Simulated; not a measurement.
# CdTeSe3: what a guessed cell relaxes into, part 3 of 3

Aim: relax a trial structure of CdTeSe3 and see where it ends.

DFT PBE, scalar-relativistic, plane waves, PAW. The steps go on from the part before.

## Step 4: Another rough relaxation

The end of the coarse run is made exact in the group found at a tolerance of 0.06 Å and reduced to its primitive cell.

input.yaml reads:

```yaml
crystal:
  lattice:
    - [5.8089856494, 0.0, 0.0]
    - [-2.9044928247, 5.0307291426, 0.0]
    - [0.0, 0.0, 5.6052560458]
  atoms:
    - { symbol: Cd, position: [0.0, 0.0, 0.5] }
    - { symbol: Te, position: [0.0, 0.0, 0.0] }
    - { symbol: Se, position: [0.5, 0.0, 0.5] }
    - { symbol: Se, position: [0.0, 0.5, 0.5] }
    - { symbol: Se, position: [0.5, 0.5, 0.5] }
basis:
  ecutwfc: 420
kpoints:
  mp_grid: { grid: [3, 3, 4] }
hamiltonian:
  xc: pbe
scf:
  occupations: { method: gaussian, width: 0.1 }
  lower_state_search: "off"
output:
  forces: true
  stress: true
  eigenvalues: true
relax:
  adjacent_minimum: "off"
  f_tol: 0.04
  max_steps: 70
  cell: { stress_tol: 0.4 }
```

Started as:

```
dft run input.yaml --threads 1 --pin off --max-ram 2560MiB --backend cpu --events-out ev --progress --plain --runs-dir out
```

What it wrote (excerpt; [...] marks lines left out):

```text
[...]
relax step   4: F+E_penalty+E_count = -31638.74765430 eV  Δ(F+E_penalty+E_count) = -3.343e-4 eV  max|allowed force component| = 2.838e-28 eV/Å  Δτ_max = 0.0000 Å  P = -0.033 GPa  Ω = 167.167 Å³  stress off target by 3.49e-2 GPa  SCF on the basis re-selected at this cell (its energy is not [...]
SCF converged after 5 iterations
Free energy (F): -31638.747654 eV
[...]
E sigma→0 (E₀):  -31638.725751 eV
[...]
    - [5.888872712789447, 0.0, 0.0]
    - [-2.9444363563947236, 5.099913368928644, 0.0]
    - [0.0, 0.0, 5.566157642052609]
  atoms:
    - { symbol: Cd, position: [1.1252546104515282e-35, -2.1534365357582432e-36, 0.5000000000000001] }
    - { symbol: Te, position: [4.682396413367603e-37, 1.834408900831096e-36, 0.0] }
    - { symbol: Se, position: [0.5, 4.625900706443634e-36, 0.5000000000000001] }
    - { symbol: Se, position: [0.0, 0.5, 0.5000000000000001] }
    - { symbol: Se, position: [0.5, 0.5, 0.5000000000000001] }
```

Run time: 6.1 s. Hardware: 1 thread of AMD EPYC 9R45 (Zen 5), shared host; peak memory 0.52 GiB.

## Step 5: Full relaxation

The end of the coarse run is made exact in the group found at a tolerance of 0.06 Å and reduced to its primitive cell.

input.yaml reads:

```yaml
crystal:
  lattice:
    - [5.8888727128, 0.0, 0.0]
    - [-2.9444363564, 5.0999133689, 0.0]
    - [0.0, 0.0, 5.5661576421]
  atoms:
    - { symbol: Cd, position: [0.0, 0.0, 0.5] }
    - { symbol: Te, position: [0.0, 0.0, 0.0] }
    - { symbol: Se, position: [0.5, 0.0, 0.5] }
    - { symbol: Se, position: [0.0, 0.5, 0.5] }
    - { symbol: Se, position: [0.5, 0.5, 0.5] }
basis:
  ecutwfc: 420
kpoints:
  mp_grid: { grid: [6, 6, 8] }
hamiltonian:
  xc: pbe
scf:
  occupations: { method: gaussian, width: 0.1 }
output:
  forces: true
  stress: true
  eigenvalues: true
relax:
  adjacent_minimum: "off"
  f_tol: 0.01
  max_steps: 80
  cell: { stress_tol: 0.05 }
```

Started as:

```
dft run input.yaml --threads 1 --pin off --max-ram 2560MiB --backend cpu --events-out ev --progress --plain --runs-dir out
```

What it wrote:

```text
Warning: RAYON_NUM_THREADS=1 ignored (pool sized by the plan → 1); use --threads N
Engine: dft, x86_64-unknown-linux-gnu
Pseudopotentials: kind: paw
Pseudopotential: Cd, paw, valence charge 20, recommended cutoff 420 eV (normal), Cd.paw
Pseudopotential: Te, paw, valence charge 16, recommended cutoff 420 eV (normal), Te.paw
Pseudopotential: Se, paw, valence charge 16, recommended cutoff 420 eV (normal), Se.paw
Functional definition: PBE
  parameter kappa = 0.804
  parameter beta = 0.06672455060314922
  exchange = pbe_x(kappa = kappa, mu = beta*pi^2/3)
  correlation = pbe_c(beta = beta)
Crystal: 5 atoms, lattice volume = 167.167 Å³
Basis set: ecut = 420 eV, 3247 PW (Γ), exchange–correlation on 80×80×80 points (8 copies of the dense FFT grid, shifted against one another)
Bands: 51, of which v1, the nominal top of the filled ones, is band 42 counted from 1 (41 counted from 0)
Symmetry: 24 space group operations
Space group: P6/mmm (ITA 191), of the structure as read, at distance tolerance 5.5e-5 Å
k-points: 35 of 288
Non-local potential: Cd, projectors of the file, l = 0: 3, l = 1: 2, l = 2: 2, l = 3: 1
Non-local potential: Te, projectors of the file, l = 0: 2, l = 1: 2, l = 2: 2, l = 3: 2
Non-local potential: Se, projectors of the file, l = 0: 2, l = 1: 2, l = 2: 3, l = 3: 1
PAW form: soft (Blöchl's): semilocal exchange-correlation on the pseudo side does not see the compensation charge
PAW one-centre angular grid: Cd, 590 points (default); XC on 64 Gauss nodes
PAW one-centre angular grid: Te, 590 points (default); XC on 64 Gauss nodes
PAW one-centre angular grid: Se, 590 points (default); XC on 64 Gauss nodes
Initial density: superposition of atomic densities (neutral atoms: chi_scale 0, normalization atom), corrected by the library's trained network
Initial wavefunctions: pseudopotential atomic-orbital guess
Functional: x = pbe(κ = 0.804, μ = 0.2195149727645171), c = pbe(β = 0.06672455060314922)
SCF iter   1: F=—  HF=-31639.161661 eV  |F-HF|=—  |Δ(HF+E_count)|=         —  Δρ=4.65e-3  dr2=1.31e-1  ethr=1.77e-3  ⟨swp⟩=7.1  Hψ=6820  notcnv=0  defer=14
preconditioner: auto → LDOS  [metal: Δε(μ)=0.004 eV  Ē_g=10.309 eV  σ=0.100 eV  W_gap=0.02  n_scr=40 (ndim 8)  ℏωp=17.2 eV  f_vac=0.216  D(μ)=8.51/eV (n_scr^D=70)  β→1.0]
SCF iter   2: F=—  HF=-31639.148159 eV  |F-HF|=—  |Δ(HF+E_count)|=   1.35e-2  Δρ=3.37e-3  dr2=1.58e-2  ethr=1.56e-4  ⟨swp⟩=2.0  Hψ=2822  notcnv=0  defer=92
SCF iter   3: F=—  HF=-31639.145584 eV  |F-HF|=—  |Δ(HF+E_count)|=   2.58e-3  Δρ=5.82e-4  dr2=2.34e-3  ethr=1.88e-5  ⟨swp⟩=2.0  Hψ=2296  notcnv=0  defer=92
SCF iter   4: F=—  HF=-31639.145415 eV  |F-HF|=—  |Δ(HF+E_count)|=   1.69e-4  Δρ=1.94e-4  dr2=1.53e-4  ethr=2.78e-6  ⟨swp⟩=1.0  Hψ=1677  notcnv=0  defer=92
SCF iter   5: F=—  HF=-31639.145397 eV  |F-HF|=—  |Δ(HF+E_count)|=   1.76e-5  Δρ=6.15e-5  dr2=8.24e-6  ethr=1.82e-7  ⟨swp⟩=2.1  Hψ=2004  notcnv=0  defer=92
SCF iter   6: F=—  HF=-31639.145437 eV  |F-HF|=—  |Δ(HF+E_count)|=   4.03e-5  Δρ=1.56e-5  dr2=7.75e-7  ethr=9.81e-9  ⟨swp⟩=2.0  Hψ=2366  notcnv=0  defer=92
SCF iter   7: F=-31639.145437 eV  HF=-31639.145437 eV  |F-HF|=2.50e-8  |Δ(HF+E_count)|=   9.13e-8  Δρ=3.99e-6  dr2=4.00e-8  ethr=1.19e-10  ⟨swp⟩=11.0  Hψ=8347  notcnv=0
SCF 1 converged in 7 iterations: F = -31639.145437 eV  dr2 = 4.00e-8
relax step   1: F+E_penalty+E_count = -31639.14543729 eV  Δ(F+E_penalty+E_count) = +0.000e0 eV  max|allowed force component| = 3.366e-30 eV/Å  Δτ_max = 0.0000 Å  P = -0.777 GPa  Ω = 167.167 Å³  (7 SCF iters, dr2 threshold 1.00e-7 eV, accepted)
Crystal: 5 atoms, lattice volume = 162.950 Å³
Basis set: ecut = 420 eV, 3211 PW (Γ), exchange–correlation on 80×80×80 points (8 copies of the dense FFT grid, shifted against one another)
Initial density: handed on by an earlier stage of this run
Initial wavefunctions: those handed on with the density
iter 1 solved again at ethr=3.76e-5 eV; its pass at ethr=3.10e-3 eV (dr2=3.16e-2 eV) is discarded
SCF iter   1: F=—  HF=-31639.169462 eV  |F-HF|=—  |Δ(HF+E_count)|=         —  Δρ=2.04e-3  dr2=3.11e-2  ethr=3.76e-5  ⟨swp⟩=1.9  Hψ=7683  notcnv=0
preconditioner: auto → LDOS  [metal: Δε(μ)=0.003 eV  Ē_g=10.455 eV  σ=0.100 eV  W_gap=0.02  n_scr=40 (ndim 8)  ℏωp=17.5 eV  f_vac=0.212  D(μ)=8.63/eV (n_scr^D=70)  β→1.0]
SCF iter   2: F=—  HF=-31639.166613 eV  |F-HF|=—  |Δ(HF+E_count)|=   2.85e-3  Δρ=1.01e-3  dr2=2.66e-3  ethr=3.70e-5  ⟨swp⟩=1.0  Hψ=1785  notcnv=0
SCF iter   3: F=—  HF=-31639.166355 eV  |F-HF|=—  |Δ(HF+E_count)|=   2.58e-4  Δρ=5.57e-4  dr2=1.34e-3  ethr=3.17e-6  ⟨swp⟩=2.0  Hψ=2264  notcnv=0
SCF iter   4: F=—  HF=-31639.166202 eV  |F-HF|=—  |Δ(HF+E_count)|=   1.53e-4  Δρ=8.25e-5  dr2=1.09e-5  ethr=1.60e-6  ⟨swp⟩=2.0  Hψ=1905  notcnv=0
SCF iter   5: F=—  HF=-31639.166215 eV  |F-HF|=—  |Δ(HF+E_count)|=   1.34e-5  Δρ=3.08e-5  dr2=1.00e-6  ethr=1.29e-8  ⟨swp⟩=2.0  Hψ=3269  notcnv=0
SCF iter   6: F=-31639.166216 eV  HF=-31639.166216 eV  |F-HF|=2.40e-9  |Δ(HF+E_count)|=   4.35e-7  Δρ=7.74e-6  dr2=1.37e-7  ethr=5.95e-10  ⟨swp⟩=7.0  Hψ=7567  notcnv=0
SCF 2 converged in 6 iterations: F = -31639.166216 eV  dr2 = 1.37e-7
relax step   2: F+E_penalty+E_count = -31639.16621559 eV  Δ(F+E_penalty+E_count) = -2.078e-2 eV  max|allowed force component| = 2.669e-30 eV/Å  Δτ_max = 0.0000 Å  P = +0.306 GPa  Ω = 162.950 Å³  energy of the carried Pulay correction = +4.453e-4 eV  (6 SCF iters, dr2 threshold 5.00e-7 eV, accepted)
Crystal: 5 atoms, lattice volume = 164.450 Å³
Basis set: ecut = 420 eV, 3259 PW (Γ), exchange–correlation on 80×80×80 points (8 copies of the dense FFT grid, shifted against one another)
iter 1 solved again at ethr=5.73e-6 eV; its pass at ethr=3.10e-3 eV (dr2=4.82e-3 eV) is discarded
SCF iter   1: F=—  HF=-31639.167905 eV  |F-HF|=—  |Δ(HF+E_count)|=         —  Δρ=7.54e-4  dr2=4.61e-3  ethr=5.73e-6  ⟨swp⟩=2.1  Hψ=7680  notcnv=0
preconditioner: auto → LDOS  [metal: Δε(μ)=0.003 eV  Ē_g=10.400 eV  σ=0.100 eV  W_gap=0.02  n_scr=40 (ndim 8)  ℏωp=17.4 eV  f_vac=0.214  D(μ)=8.38/eV (n_scr^D=70)  β→1.0]
SCF iter   2: F=—  HF=-31639.167484 eV  |F-HF|=—  |Δ(HF+E_count)|=   4.21e-4  Δρ=3.11e-4  dr2=3.36e-4  ethr=5.49e-6  ⟨swp⟩=1.0  Hψ=1785  notcnv=0
SCF iter   3: F=—  HF=-31639.167461 eV  |F-HF|=—  |Δ(HF+E_count)|=   2.28e-5  Δρ=1.91e-4  dr2=1.46e-4  ethr=4.00e-7  ⟨swp⟩=2.0  Hψ=2299  notcnv=0
SCF iter   4: F=—  HF=-31639.167434 eV  |F-HF|=—  |Δ(HF+E_count)|=   2.73e-5  Δρ=1.91e-5  dr2=7.49e-7  ethr=1.74e-7  ⟨swp⟩=1.0  Hψ=1786  notcnv=0
SCF iter   5: F=-31639.167434 eV  HF=-31639.167434 eV  |F-HF|=1.46e-9  |Δ(HF+E_count)|=   2.11e-7  Δρ=6.96e-6  dr2=6.63e-8  ethr=3.23e-10  ⟨swp⟩=7.3  Hψ=8143  notcnv=0
SCF 3 converged in 5 iterations: F = -31639.167434 eV  dr2 = 6.63e-8
relax step   3: F+E_penalty+E_count = -31639.16743441 eV  Δ(F+E_penalty+E_count) = -1.219e-3 eV  max|allowed force component| = 6.048e-30 eV/Å  Δτ_max = 0.0000 Å  P = -0.014 GPa  Ω = 164.450 Å³  energy of the carried Pulay correction = +2.705e-4 eV  (5 SCF iters, dr2 threshold 2.71e-7 eV, accepted)
Initial wavefunctions: pseudopotential atomic-orbital guess (no wavefunctions were taken with the density)
iter 1 solved again at ethr=2.33e-7 eV; its pass at ethr=3.10e-3 eV (dr2=1.96e-4 eV) is discarded
SCF iter   1: F=—  HF=-31639.163309 eV  |F-HF|=—  |Δ(HF+E_count)|=         —  Δρ=1.97e-4  dr2=1.91e-6  ethr=2.33e-7  ⟨swp⟩=3.5  Hψ=11134  notcnv=0
preconditioner: auto → LDOS  [metal: Δε(μ)=0.004 eV  Ē_g=10.402 eV  σ=0.100 eV  W_gap=0.02  n_scr=40 (ndim 8)  ℏωp=17.4 eV  f_vac=0.214  D(μ)=8.50/eV (n_scr^D=70)  β→1.0]
SCF iter   2: F=—  HF=-31639.167144 eV  |F-HF|=—  |Δ(HF+E_count)|=   3.83e-3  Δρ=1.26e-5  dr2=3.48e-7  ethr=2.28e-9  ⟨swp⟩=3.5  Hψ=3884  notcnv=0
SCF iter   3: F=—  HF=-31639.167144 eV  |F-HF|=—  |Δ(HF+E_count)|=   8.84e-8  Δρ=5.05e-6  dr2=2.65e-8  ethr=4.14e-10  ⟨swp⟩=2.3  Hψ=3149  notcnv=0
SCF iter   4: F=—  HF=-31639.167145 eV  |F-HF|=—  |Δ(HF+E_count)|=   1.33e-6  Δρ=1.32e-6  dr2=5.18e-9  ethr=3.16e-11  ⟨swp⟩=2.7  Hψ=3251  notcnv=0
SCF iter   5: F=—  HF=-31639.167145 eV  |F-HF|=—  |Δ(HF+E_count)|=   2.73e-8  Δρ=7.48e-7  dr2=1.29e-9  ethr=6.16e-12  ⟨swp⟩=2.0  Hψ=3123  notcnv=0
SCF iter   6: F=—  HF=-31639.167145 eV  |F-HF|=—  |Δ(HF+E_count)|=   4.74e-9  Δρ=1.80e-7  dr2=1.05e-10  ethr=1.54e-12  ⟨swp⟩=2.1  Hψ=2373  notcnv=0
SCF iter   7: F=-31639.167145 eV  HF=-31639.167145 eV  |F-HF|=7.28e-12  |Δ(HF+E_count)|=  1.67e-10  Δρ=3.25e-8  dr2=5.55e-12  ethr=1.00e-12  ⟨swp⟩=6.2  Hψ=6636  notcnv=0
SCF 4 converged in 7 iterations: F = -31639.167145 eV  dr2 = 5.55e-12
relax step   4: F+E_penalty+E_count = -31639.16714530 eV  Δ(F+E_penalty+E_count) = +2.891e-4 eV  max|allowed force component| = 1.115e-29 eV/Å  Δτ_max = 0.0000 Å  P = -0.014 GPa  Ω = 164.450 Å³  stress off target by 2.01e-2 GPa  SCF on the basis re-selected at this cell (its energy is not comparable with the rows above)  (7 SCF iters)
basis re-selected at this cell: Δ(F+E_penalty+E_count) = +2.891e-4 eV, ΔP = +0.001 GPa vs the last step (what re-selecting the basis moved, of the pressure what is left beyond the Pulay correction that the steps carried, after the strain that the cell walked since its last selection, with what the two solves' SCF thresholds leave and, on support functions, any second-order correction that the steps lacked; it is no measure of the basis error at this ecutwfc). This SCF's stress stands 2.01e-2 GPa from its target on what of the cell is left free (relax.cell.stress_tol is 5.00e-2 GPa) and its largest allowed force component is 1.11e-29 eV/Å (relax.f_tol is 1.00e-2 eV/Å): within both
SCF converged after 7 iterations
Free energy (F): -31639.167145 eV
Harris-Foulkes:  -31639.167145 eV  (|F-HF|=7.28e-12)
Internal energy: -31639.124673 eV  (E = F + TS)
E sigma→0 (E₀):  -31639.145909 eV
Entropy (-TS):   -0.042473 eV (-8.495 meV/atom)
Fermi energy:    5.628135 eV
--- Per-component energies (eV) ---
  E_band       = -2123.324226
  E_kinetic    = 1032.906445
  E_local      = -15080.755331  (includes V_loc(G=0)·N_el)
  E_nonlocal   = -2060.035987
  E_hartree    = 7433.203711
  E_xc         = -608.616707
  E_vxc        = -613.442536  (∫ρ·V_xc dr)
  E_paw        = -14481.913416  (= ΣΔE_a)
  E_vpaw       = -268.402456  (= ΣTr[D̂ρ^β])
  E_aug_tail   = -0.001883  (compensation charges beyond the density's cutoff)
  E_ewald      = -7873.911505
  E_smearing   = -0.042473  (= −TS)
  E_closure    = -0.000000  (closes the sum)
  Σ components = -31639.167145   (vs F -31639.167145, Δ=0.00e0)
--- Forces (eV/Å), atoms counted from 1 ---
  atom   1  Cd     0.00000000    -0.00000000     0.00000000
  atom   2  Te     0.00000000    -0.00000000     0.00000000
  atom   3  Se     0.00000000    -0.00000000     0.00000000
  atom   4  Se    -0.00000000    -0.00000000     0.00000000
  atom   5  Se     0.00000000    -0.00000000     0.00000000
  max |Σ_I F_I| component: 1.16e-29 eV/Å
--- Stress (GPa, compression-positive) ---
       -0.020143       0.000000       0.000000
        0.000000      -0.020143      -0.000000
        0.000000      -0.000000      -0.000378
  P = ⅓ Tr σ = -0.0136 GPa (-0.136 kbar)
--- Band table (eV; the first three rows and the last of 35) ---
  k-point 0: bands = ["-96.7508", "-57.8243", "-57.8243", "-57.8133", "-42.2377", "-42.2321", "-42.2321", "-42.2236", "-42.2236", "-42.2125", "-42.0740", "-42.0688", "-42.0688", "-42.0235", "-42.0235", "-42.0214", "-41.9898", "-41.9834", "-41.9834", "-30.5531", "-30.5298", "-30.5298", "-30.5070", "-30.5070", "-8.5187", "-5.9023", "-5.9023", "-4.8828", "-2.6731", "-2.6731", "-2.4573", "-2.4573", "-2.1308", "0.0733", "1.0674", "1.0674", "2.0191", "4.6352", "4.9680", "5.3903", "5.3903", "5.4078", "5.4078", "7.0691", "8.5127", "8.5127", "10.2068", "11.9592", "11.9592", "12.4660", "12.8549"]
  k-point 1: bands = ["-96.7508", "-57.8243", "-57.8243", "-57.8133", "-42.2377", "-42.2321", "-42.2321", "-42.2236", "-42.2236", "-42.2125", "-42.0740", "-42.0688", "-42.0688", "-42.0235", "-42.0235", "-42.0214", "-41.9898", "-41.9834", "-41.9834", "-30.5529", "-30.5298", "-30.5298", "-30.5070", "-30.5070", "-8.5155", "-5.9017", "-5.9017", "-4.8348", "-2.6766", "-2.6766", "-2.4573", "-2.4573", "-2.2450", "0.0746", "1.0830", "1.0830", "2.0355", "4.0273", "5.3674", "5.3674", "5.3681", "5.3681", "5.7966", "7.0699", "8.5026", "8.5026", "10.4285", "12.1251", "12.1251", "12.2895", "13.0076"]
  k-point 2: bands = ["-96.7508", "-57.8243", "-57.8243", "-57.8133", "-42.2377", "-42.2321", "-42.2321", "-42.2236", "-42.2236", "-42.2125", "-42.0740", "-42.0688", "-42.0688", "-42.0235", "-42.0235", "-42.0214", "-41.9898", "-41.9834", "-41.9834", "-30.5525", "-30.5298", "-30.5298", "-30.5070", "-30.5070", "-8.5078", "-5.9004", "-5.9004", "-4.7020", "-2.6850", "-2.6850", "-2.5314", "-2.4572", "-2.4572", "0.0778", "1.1213", "1.1213", "2.0910", "3.4681", "5.2710", "5.2710", "5.3158", "5.3158", "6.9803", "7.0718", "8.4814", "8.4814", "11.0435", "11.9647", "12.5872", "12.5872", "13.4301"]
  k-point 34: bands = ["-96.7508", "-57.8243", "-57.8243", "-57.8134", "-42.2321", "-42.2321", "-42.2296", "-42.2260", "-42.2208", "-42.2208", "-42.0714", "-42.0714", "-42.0687", "-42.0236", "-42.0225", "-42.0225", "-41.9867", "-41.9867", "-41.9835", "-30.5519", "-30.5297", "-30.5297", "-30.5070", "-30.5070", "-7.3920", "-7.3920", "-6.0043", "-4.4017", "-3.0247", "-2.8249", "-2.8249", "-2.7125", "-2.7125", "0.2628", "2.5930", "2.5930", "3.3532", "3.3532", "5.1901", "5.2310", "5.2310", "5.5612", "5.8775", "5.8775", "6.6301", "10.8641", "10.9060", "10.9060", "11.3229", "12.6240", "12.6240"]
--- Relaxed structure (3 steps of the walk, 3 accepted, 1 SCFs on fresh bases) ---
  F+E_penalty+E_count = -31639.16714530 eV   max|allowed force component| = 1.115e-29 eV/Å   (the final SCF, on the basis selected at the relaxed cell)
  cell:  # Å, volume = 164.4501 Å³
    - [5.812245280498904, -1.3176572949904525e-32, 3.4376258747737908e-19]
    - [-2.906122640249452, 5.033552065938261, -1.718812937386891e-19]
    - [3.2492411479761547e-19, 4.702865772968718e-34, 5.6210258905649075]
  atoms:
    - { symbol: Cd, position: [3.611118645726067e-35, 1.1844697401826956e-34, 0.5] }
    - { symbol: Te, position: [2.71279822251701e-35, -7.555867984072135e-36, -2.897817305224548e-70] }
    - { symbol: Se, position: [0.49999999999999994, -4.5332134664383753e-35, 0.5] }
    - { symbol: Se, position: [-2.79516864066106e-20, 0.49999999999999994, 0.5] }
    - { symbol: Se, position: [0.49999999999999994, 0.49999999999999994, 0.5] }
```

Wall time 20 s (1 thread of AMD EPYC 9R45 (Zen 5), shared host); peak memory 0.63 GiB.

The steps of the relaxation:

```csv
step,E - E(step 1) (eV/cell),largest force component (eV/Å),pressure (GPa),volume (Å³)
1,0.0000,0.0000,-0.78,167.17
2,-0.0208,0.0000,0.31,162.95
3,-0.0220,0.0000,-0.01,164.45
4,-0.0217,0.0000,-0.01,164.45
```

Step 1 is the start. Step 4 repeats the geometry before it on a plane-wave basis chosen anew for that cell, so its energy need not be comparable with the rows above.

|  | before | after | change |
| --- | --- | --- | --- |
| a (Å) | 5.889 | 5.812 | -1.3 % |
| b (Å) | 5.889 | 5.812 | -1.3 % |
| c (Å) | 5.566 | 5.621 | +1.0 % |
| volume (Å³/atom) | 33.43 | 32.89 | -1.6 % |
| shortest distance (Å) | 2.783 | 2.811 | +1.0 % |
| space group (0.01 Å) | P6/mmm | P6/mmm | same |

The run keeps the 24 symmetry operations of the start, so it could not have lowered the symmetry.

## Step 6: Outcome

What follows sums up all 3 parts. Changes of volume or cell count from the first structure of part 1.

| quantity | value |
| --- | --- |
| symmetry at the end (tolerance 0.05 Å) | space group P6/mmm (No. 191) |
| conventional cell | a = 5.812 Å, b = 5.812 Å, c = 5.621 Å, α = 90.00°, β = 90.00°, γ = 120.00° |
| volume | 32.89 Å³/atom |
| energy over the elements | +0.50 eV/atom |
| gap on the mesh | none (metal) |

What this shows: The space group P6/mmm (No. 191) is kept, and the volume per atom grows by 14.2 % from the first guess. With a positive formation energy it can't be a ground state. No finished test with a distortion of lower symmetry is shown, so the end may be a saddle point. The runs treat Te without spin-orbit coupling.
